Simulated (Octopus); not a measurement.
# BHSClF (SMILES FB(S)Cl), step by step, part 3 of 4

Octopus 16.4.

### 4 Energy and forces at PZ81 LDA (scalar, in the pseudopotentials, hscv_pbe potentials, box margin 4 angstrom, extra states 0, grid spacing 0.14 angstrom, mix field default) (run 5)

Contents of geometry.xyz:

```xyz
5

F     -0.539980    -1.151780     0.723200
B     -0.435080    -0.136280    -0.111300
S      1.049620     0.865720    -0.202700
Cl    -1.786280     0.239120    -1.156700
H      1.711720     0.183220     0.747500
```

Launch:

```bash
$ OMP_NUM_THREADS=1 octopus > gs.log
```

Log:

```text
Version                : 16.4
************************** Calculation Mode **************************
Input: [CalculationMode = gs]
Input: [SpinComponents = unpolarized]
******************************* Space ********************************
Octopus will run in 3 dimension(s).
Octopus will treat the system as periodic in 0 dimension(s).
Input: [AllElectronType = no]
Input: [PseudopotentialSet = hscv_pbe]
Reading Coordinates from geometry.xyz
****************************** Species *******************************
  Species 'F'
    type             : pseudopotential
    file format      : QSO
    valence charge   : 7.0
    atomic number    :   9
    form on file     : semilocal
    orbital origin   : from file
    lmax             : 1
    llocal           : 1
    projectors per l : 1
    total projectors : 1
    application form : kleinman-bylander
    orbitals         :  4
    bound orbitals   :  4
  Species 'B'
    type             : pseudopotential
    file format      : QSO
    valence charge   : 3.0
    atomic number    :   5
    form on file     : semilocal
    orbital origin   : from file
    lmax             : 1
    llocal           : 1
    projectors per l : 1
    total projectors : 1
    application form : kleinman-bylander
    orbitals         :  4
    bound orbitals   :  4
** Warning:
**   Eigenstate for l =  1 is not normalized
**   (abs(1 - norm) =     0.000015)
** Warning:
**   Eigenstate for l =  2 is not normalized
**   (abs(1 - norm) =     0.028559)
  Species 'S'
    type             : pseudopotential
    file format      : QSO
    valence charge   : 6.0
    atomic number    :  16
    form on file     : semilocal
    orbital origin   : from file
    lmax             : 2
    llocal           : 2
    projectors per l : 1
    total projectors : 2
    application form : kleinman-bylander
    orbitals         :  2
    bound orbitals   :  2
** Warning:
**   Eigenstate for l =  2 is not normalized
**   (abs(1 - norm) =     0.036621)
  Species 'Cl'
    type             : pseudopotential
    file format      : QSO
    valence charge   : 7.0
    atomic number    :  17
    form on file     : semilocal
    orbital origin   : from file
    lmax             : 2
    llocal           : 2
    projectors per l : 1
    total projectors : 2
    application form : kleinman-bylander
    orbitals         :  2
    bound orbitals   :  2
  Species 'H'
    type             : pseudopotential
    file format      : QSO
    valence charge   : 1.0
    atomic number    :   1
    form on file     : semilocal
    orbital origin   : from file
    lmax             : 0
    llocal           : 0
    projectors per l : 1
    total projectors : 0
    application form : local
    orbitals         :  1
    bound orbitals   :  1
***************************** Symmetries *****************************
Symmetry elements :
Symmetry group    : C1
Input: [CurvMethod = curv_affine]
Input: [DerivativesStencil = stencil_star]
Input: [SmearingFunction = semiconducting]
Input: [SymmetrizeDensity = no]
******************************* States *******************************
Total electronic charge  =       24.000
Number of states         =       12
States block-size        =        4
************************** Parallelization ***************************
Info: Octopus will run in *serial*
******************************** Grid ********************************
Simulation Box:
  Type = minimum
  Radius  [A] =   4.000
Main mesh:
  Spacing [A] = ( 0.140, 0.140, 0.140)    volume/point [A^3] =      0.00274
  # inner mesh =     197753
  # total mesh =     261336
  Grid Cutoff [eV] =  1918.521053    Grid Cutoff [Ry] =   141.008709
Input: [StatesPack = yes]
** Warning:
**   The XCFunctional that you selected does not match the one used
**   to generate the pseudopotentials.
Input: [StatesOrthogonalization = cholesky_serial]
**************************** Theory Level ****************************
Input: [TheoryLevel = kohn_sham]
Exchange-correlation:
  Exchange
    Slater exchange (LDA)
  Correlation
    Perdew & Zunger (Modified) (LDA)
****************************** Hartree *******************************
Input: [DressedOrbitals = no]
The chosen Poisson solver is 'interpolating scaling functions'
Input: [FilterPotentials = filter_TS]
Info: Pseudopotential for F
  Radii for localized parts:
    local part     =  1.6 A
    non-local part =  0.8 A
    orbitals       =  3.5 A
Info: Pseudopotential for B
  Radii for localized parts:
    local part     =  1.2 A
    non-local part =  1.0 A
    orbitals       =  5.7 A
Info: Pseudopotential for S
  Radii for localized parts:
    local part     =  1.5 A
    non-local part =  1.2 A
    orbitals       =  4.6 A
Info: Pseudopotential for Cl
  Radii for localized parts:
    local part     =  1.5 A
    non-local part =  1.2 A
    orbitals       =  4.2 A
Info: Pseudopotential for H
  Radii for localized parts:
    local part     =  1.0 A
    non-local part =  0.0 A
    orbitals       =  4.6 A
Input: [RelativisticCorrection = non_relativistic]
Input: [DFTULevel = dft_u_none]
Input: [MagneticConstrain = 0]
****************** Approximate memory requirements *******************
Mesh
  global  :       2.0 MiB
  local   :       8.0 MiB
  total   :      10.0 MiB
States
  real    :      23.9 MiB (par_kpoints + par_states + par_domains)
  complex :      47.9 MiB (par_kpoints + par_states + par_domains)
Info: Generating external potential
      done.
Input: [InteractionTiming = timing_exact]
Info: Octopus initialization completed.
Info: Starting calculation mode.
Info: Allocating ground state wave-functions
      Block       1 contains       4 states:       1 -       4
      Block       2 contains       4 states:       5 -       8
      Block       3 contains       4 states:       9 -      12
Info: Ground-state allocation done.
Info: Could not find 'restart/gs' directory for restart.
Info: No restart information will be read.
** Warning:
**   Unable to read wavefunctions.
**   Starting from scratch!
**************************** Eigensolver *****************************
Input: [Eigensolver = cg]
Input: [Preconditioner = pre_filter]
Input: [PreconditionerFilterFactor = 0.5000]
Input: [SubspaceDiagonalization = standard]
Input: [MixField = potential] (what to mix during SCF cycles)
Input: [MixingScheme = broyden]
Info: Mixing uses    4 steps and restarts after   20 steps.
Input: [LCAOStart = lcao_states]
Input: [LCAOScaleFactor = 1.000]
Input: [LCAOMaximumOrbitalRadius = 10.58 A]
Info: Double-precision storage for     1 extra orbitals will be allocated.
Info: Unnormalized total charge =     14.998755
Info: Renormalized total charge =     24.000000
Info: Setting up Hamiltonian.
Info: Performing initial LCAO calculation with     13 orbitals.
Info: Getting Hamiltonian matrix elements.
Eigenvalues [eV]
 #st  Spin   Eigenvalue      Occupation
   1   --   -47.435053       2.000000
   2   --   -29.149135       2.000000
   3   --    -9.103204       2.000000
   4   --    -6.211814       2.000000
   5   --    -3.975220       2.000000
   6   --    -0.652227       2.000000
   7   --     7.020854       2.000000
   8   --     8.971761       2.000000
   9   --    22.567801       2.000000
  10   --    59.089434       2.000000
  11   --    68.476046       2.000000
  12   --    68.764272       2.000000
Info: Ground-state restart information will be written to 'restart/gs'.
Info: SCF using real wavefunctions.
Info: Starting SCF iteration.
*********************** SCF CYCLE ITER #    1 ************************
 etot  = -1.67859840E+03 abs_ev   =  8.15E+02 rel_ev   =  1.51E+00
 ediff =        6.17E+01 abs_dens =  3.00E+01 rel_dens =  1.25E+00
Converged eigenvectors: 0
#  State  Eigenvalue [eV]  Occupation    Error
      1      -48.752184    2.000000   ( 9.1E-02)
      2      -34.651633    2.000000   ( 4.3E-01)
      3      -34.146087    2.000000   ( 4.4E-01)
      4      -32.417772    2.000000   ( 2.6E-01)
      5      -30.415979    2.000000   ( 1.0E-01)
      6      -19.750306    2.000000   ( 3.9E-01)
      7      -17.319909    2.000000   ( 1.5E-01)
      8      -14.654574    2.000000   ( 5.7E-01)
      9      -13.584649    2.000000   ( 3.3E-01)
     10      -12.577090    2.000000   ( 3.6E-01)
     11       -6.774681    2.000000   ( 6.0E-01)
     12       -4.287328    2.000000   ( 4.9E-01)
                                                                     ^
*********************** SCF CYCLE ITER #    2 ************************
 etot  = -1.08230810E+03 abs_ev   =  2.55E+02 rel_ev   =  9.01E-01
 ediff =        2.19E+01 abs_dens =  1.26E+01 rel_dens =  5.27E-01
Converged eigenvectors: 0
#  State  Eigenvalue [eV]  Occupation    Error
      1      -24.682929    2.000000   ( 3.1E-01)
      2      -23.508206    2.000000   ( 2.0E-01)
      3      -15.939461    2.000000   ( 1.4E-01)
      4      -14.914570    2.000000   ( 2.5E-01)
      5      -13.502766    2.000000   ( 1.7E-01)
      6      -12.679694    2.000000   ( 1.7E-01)
      7      -11.893815    2.000000   ( 2.2E-01)
      8      -10.741063    2.000000   ( 1.1E-01)
      9      -10.240529    2.000000   ( 1.7E-01)
     10       -2.221096    2.000000   ( 8.0E-01)
     11       -1.480949    2.000000   ( 3.8E-01)
     12        0.148041    2.000000   ( 9.4E-02)
                                                                     ^
[eigenvalue tables of the cycles between left out]
*********************** SCF CYCLE ITER #    3 ************************
 etot  = -2.22863092E+03 abs_ev   =  3.41E+02 rel_ev   =  5.46E-01
 ediff =        4.21E+01 abs_dens =  2.14E+01 rel_dens =  8.91E-01
*********************** SCF CYCLE ITER #    4 ************************
 etot  = -1.72002267E+03 abs_ev   =  1.65E+02 rel_ev   =  3.59E-01
 ediff =        1.87E+01 abs_dens =  8.80E+00 rel_dens =  3.67E-01
*********************** SCF CYCLE ITER #    5 ************************
 etot  = -1.56193596E+03 abs_ev   =  6.79E+01 rel_ev   =  1.74E-01
 ediff =        5.81E+00 abs_dens =  3.13E+00 rel_dens =  1.31E-01
*********************** SCF CYCLE ITER #    6 ************************
 etot  = -1.54877455E+03 abs_ev   =  3.67E+00 rel_ev   =  9.47E-03
 ediff =        4.84E-01 abs_dens =  2.60E-01 rel_dens =  1.08E-02
*********************** SCF CYCLE ITER #    7 ************************
 etot  = -1.55118361E+03 abs_ev   =  3.47E+00 rel_ev   =  9.03E-03
 ediff =        8.85E-02 abs_dens =  5.99E-01 rel_dens =  2.50E-02
*********************** SCF CYCLE ITER #    8 ************************
 etot  = -1.46986090E+03 abs_ev   =  4.84E+01 rel_ev   =  1.44E-01
 ediff =        2.99E+00 abs_dens =  1.36E+00 rel_dens =  5.68E-02
*********************** SCF CYCLE ITER #    9 ************************
 etot  = -1.44586163E+03 abs_ev   =  4.91E+00 rel_ev   =  1.48E-02
 ediff =        8.82E-01 abs_dens =  7.18E-01 rel_dens =  2.99E-02
*********************** SCF CYCLE ITER #   10 ************************
 etot  = -1.45550806E+03 abs_ev   =  5.38E+00 rel_ev   =  1.60E-02
 ediff =        3.54E-01 abs_dens =  5.36E-01 rel_dens =  2.23E-02
*********************** SCF CYCLE ITER #   11 ************************
 etot  = -1.44010407E+03 abs_ev   =  6.63E+00 rel_ev   =  2.01E-02
 ediff =        5.66E-01 abs_dens =  2.09E-01 rel_dens =  8.71E-03
*********************** SCF CYCLE ITER #   12 ************************
 etot  = -1.43903471E+03 abs_ev   =  2.55E-01 rel_ev   =  7.75E-04
 ediff =        3.93E-02 abs_dens =  3.37E-02 rel_dens =  1.40E-03
*********************** SCF CYCLE ITER #   13 ************************
 etot  = -1.44237744E+03 abs_ev   =  1.07E+00 rel_ev   =  3.24E-03
 ediff =        1.23E-01 abs_dens =  7.31E-02 rel_dens =  3.04E-03
*********************** SCF CYCLE ITER #   14 ************************
 etot  = -1.44145112E+03 abs_ev   =  4.83E-01 rel_ev   =  1.47E-03
 ediff =        3.40E-02 abs_dens =  2.26E-02 rel_dens =  9.43E-04
*********************** SCF CYCLE ITER #   15 ************************
 etot  = -1.44055853E+03 abs_ev   =  3.48E-01 rel_ev   =  1.06E-03
 ediff =        3.28E-02 abs_dens =  1.65E-02 rel_dens =  6.88E-04
*********************** SCF CYCLE ITER #   16 ************************
 etot  = -1.44073845E+03 abs_ev   =  7.77E-02 rel_ev   =  2.36E-04
 ediff =        6.61E-03 abs_dens =  3.66E-03 rel_dens =  1.53E-04
*********************** SCF CYCLE ITER #   17 ************************
 etot  = -1.44084316E+03 abs_ev   =  5.04E-02 rel_ev   =  1.53E-04
 ediff =        3.85E-03 abs_dens =  2.20E-03 rel_dens =  9.17E-05
*********************** SCF CYCLE ITER #   18 ************************
 etot  = -1.44082600E+03 abs_ev   =  1.29E-03 rel_ev   =  3.90E-06
 ediff =        6.30E-04 abs_dens =  6.23E-04 rel_dens =  2.59E-05
*********************** SCF CYCLE ITER #   19 ************************
 etot  = -1.44082920E+03 abs_ev   =  2.46E-03 rel_ev   =  7.45E-06
 ediff =        1.18E-04 abs_dens =  1.13E-04 rel_dens =  4.72E-06
*********************** SCF CYCLE ITER #   20 ************************
 etot  = -1.44083294E+03 abs_ev   =  1.91E-03 rel_ev   =  5.80E-06
 ediff =        1.37E-04 abs_dens =  7.13E-05 rel_dens =  2.97E-06
*********************** SCF CYCLE ITER #   21 ************************
 etot  = -1.44083241E+03 abs_ev   =  9.57E-06 rel_ev   =  2.90E-08
 ediff =        1.97E-05 abs_dens =  2.59E-05 rel_dens =  1.08E-06
*********************** SCF CYCLE ITER #   22 ************************
 etot  = -1.44083276E+03 abs_ev   =  1.31E-04 rel_ev   =  3.98E-07
 ediff =        1.30E-05 abs_dens =  8.36E-06 rel_dens =  3.48E-07
Converged eigenvectors: 0
#  State  Eigenvalue [eV]  Occupation    Error
      1      -30.371858    2.000000   ( 2.0E-06)
      2      -21.464682    2.000000   ( 1.4E-07)
      3      -19.180352    2.000000   ( 7.9E-07)
      4      -14.038034    2.000000   ( 2.1E-07)
      5      -12.396704    2.000000   ( 4.2E-07)
      6      -12.083832    2.000000   ( 2.4E-07)
      7      -11.927937    2.000000   ( 1.7E-07)
      8      -10.187361    2.000000   ( 4.7E-07)
      9       -8.871084    2.000000   ( 3.6E-07)
     10       -8.823611    2.000000   ( 4.1E-07)
     11       -8.237584    2.000000   ( 6.0E-07)
     12       -7.265321    2.000000   ( 2.9E-07)
                                                                     ^
*********************** SCF CYCLE ITER #   23 ************************
 etot  = -1.44083296E+03 abs_ev   =  5.40E-05 rel_ev   =  1.64E-07
 ediff =        7.33E-06 abs_dens =  8.29E-06 rel_dens =  3.46E-07
Converged eigenvectors: 0
#  State  Eigenvalue [eV]  Occupation    Error
      1      -30.371854    2.000000   ( 1.7E-06)
      2      -21.464692    2.000000   ( 1.3E-07)
      3      -19.180353    2.000000   ( 6.2E-07)
      4      -14.038032    2.000000   ( 2.9E-07)
      5      -12.396710    2.000000   ( 2.9E-07)
      6      -12.083833    2.000000   ( 2.0E-07)
      7      -11.927933    2.000000   ( 2.2E-07)
      8      -10.187365    2.000000   ( 2.5E-07)
      9       -8.871092    2.000000   ( 3.3E-07)
     10       -8.823610    2.000000   ( 3.8E-07)
     11       -8.237593    2.000000   ( 4.2E-07)
     12       -7.265321    2.000000   ( 3.1E-07)
                                                                     ^
Info: SCF converged in   23 iterations
** Warning:
**   Some of the states are not fully converged!
Info: Number of matrix-vector products:       4942
Octopus emitted 6 warnings.
```

Wall time 87 s (1 thread of Intel Xeon at 2.70GHz, shared host); peak memory 0.19 GiB.

Runs 6 to 9 aren't shown in full; the table further down has their settings and results.

[end of part 3 of 4]
